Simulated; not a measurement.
# Ge5Mo: one candidate of a structure search, part 2 of 2

Where does this trial cell of Ge5Mo go when cell and atoms are let free?

DFT PBE, scalar-relativistic, plane waves, PAW. The steps go on from the part before.

## (5) The same system, input altered

input.yaml

```yaml
crystal:
  lattice:
    - [0.0, 3.7952621525, 3.7952621525]
    - [3.7952621525, 0.0, 3.7952621525]
    - [3.7952621525, 3.7952621525, 0.0]
  atoms:
    - { symbol: Ge, position: [0.75, 0.75, 0.75] }
    - { symbol: Ge, position: [0.3742855523, 0.3742855523, 0.8771433431] }
    - { symbol: Ge, position: [0.3742855523, 0.8771433431, 0.3742855523] }
    - { symbol: Ge, position: [0.8771433431, 0.3742855523, 0.3742855523] }
    - { symbol: Ge, position: [0.3742855523, 0.3742855523, 0.3742855523] }
    - { symbol: Mo, position: [0.0, 0.0, 0.0], spin: 0.51 }
basis:
  ecutwfc: 420
kpoints:
  mp_grid: { grid: [8, 8, 8] }
hamiltonian:
  xc: pbe
  hubbard: { sites: [{ species: Mo, l: d, u_eff: 20.0 }] }
scf:
  occupations: { method: gaussian, width: 0.1 }
  max_iter: 75
output:
  forces: true
  eigenvalues: true
  stress: true
magnetization:
  spin_polarized: true
```

Started as:

```
$ dft run input.yaml --threads 1 --pin off --max-ram 2560MiB --backend cpu --events-out ev --progress --plain --runs-dir out
```

The log of the run, shortened:

```text
Warning: RAYON_NUM_THREADS=1 ignored (pool sized by the plan → 1); use --threads N
Ge: projections on atomic orbitals take those of the free atom [Ar] 3d10 4s2 4p2, of charge +0.00 (hamiltonian.pseudopotentials.projection_atoms); the dataset's partial waves leave at most 1.2e-6 of an orbital's norm unspanned inside its sphere
Mo: projections on atomic orbitals take those of the free atom [Ar 3d10] 4s2 4p6 4d5 5s1, of charge +0.00 (hamiltonian.pseudopotentials.projection_atoms); the dataset's partial waves leave at most 6.0e-6 of an orbital's norm unspanned inside its sphere
[...]
Pseudopotentials: kind: paw
Pseudopotential: Ge, paw, valence charge 14, recommended cutoff 420 eV (normal), Ge.paw
Pseudopotential: Mo, paw, valence charge 14, recommended cutoff 420 eV (normal), Mo.paw
Functional definition: PBE
[...]
Crystal: 6 atoms, lattice volume = 109.334 Å³
[...]
Free energy (F): -26421.035656 eV
[...]
E sigma→0 (E₀):  -26421.030963 eV
Entropy (-TS):   -0.009386 eV (-1.564 meV/atom)
Fermi energy:    12.855015 eV
[...]
--- Forces (eV/Å), atoms counted from 1 ---
  atom   1  Ge     0.00000000     0.00000000     0.00000000
  atom   2  Ge    -0.19779566    -0.19779566     0.19779566
  atom   3  Ge    -0.19779566     0.19779566    -0.19779566
  atom   4  Ge     0.19779566    -0.19779566    -0.19779566
  atom   5  Ge     0.19779566     0.19779566     0.19779566
  atom   6  Mo     0.00000000     0.00000000    -0.00000000
[...]
--- Stress (GPa, compression-positive) ---
       19.280647       0.000000      -0.000000
        0.000000      19.280647       0.000000
       -0.000000       0.000000      19.280647
  P = ⅓ Tr σ = 19.2806 GPa (192.806 kbar)
--- Band table (eV; the first three rows and the last of 58) ---
[...]
Occupation matrices written to <dir>
```

Wall time 59 s (1 thread of Intel Xeon at 2.50GHz (Skylake/Cascade Lake), shared host); peak memory 0.6 GiB.

## (6) Can this result be trusted?

This run ends as converged, with warnings (filled band counts differ across k points). It gives a pressure of 19 GPa, far from the sound run.

The suspect setting: hamiltonian.hubbard.sites is [{species: Mo, l: d, u_eff: 20.0}]. A U of this value distorts the shell's occupations and the levels near the Fermi energy.

To undo it: delete hamiltonian.hubbard.sites.

```tsv
run	ending	energy change	pressure (GPa)	gap (eV)	abs. moment (μB)	force (eV/Å)	cycles	time
step 4	converged	0	0.0	0.00	1.03	0.00	-	4.2 min
altered	converged	+1.01 eV/atom (Hubbard term changed: no physical gain or loss)	19.3	0.00	5.22	0.34	12	59 s
```

Changing the Hubbard U moves the energy by +1.01 eV/atom, and the pressure goes from 0.0 to 19.3 GPa, the absolute moment goes from 1.03 to 5.22 μB and the largest force goes from 0.00 to 0.34 eV/Å. The U term adds an energy of its own, so the shift says nothing about which run is better. U shifts the shell's levels, filled ones down and empty ones up and enlarges the moments.

## (7) Outcome

This closing draws on all 2 parts. Changes of volume or cell count from the first structure of part 1.

| quantity | value |
| --- | --- |
| symmetry at the end (tolerance 0.05 Å) | space group F-43m (No. 216) |
| conventional cell | a = 7.591 Å, b = 7.591 Å, c = 7.591 Å, α = 90.00°, β = 90.00°, γ = 90.00° |
| volume | 18.22 Å³/atom |
| energy over the elements | +0.64 eV/atom |
| gap on the mesh | none (metal) |
| total moment | 0.74 μB/cell |

**Reading.** The space group F-43m (No. 216) is kept, and the volume per atom shrinks by 1.9 % from the first guess. The formation energy is positive, so the separate elements lie lower. No finished test with a distortion of lower symmetry is shown, so the end may be a saddle point. Other magnetic orders were not searched.
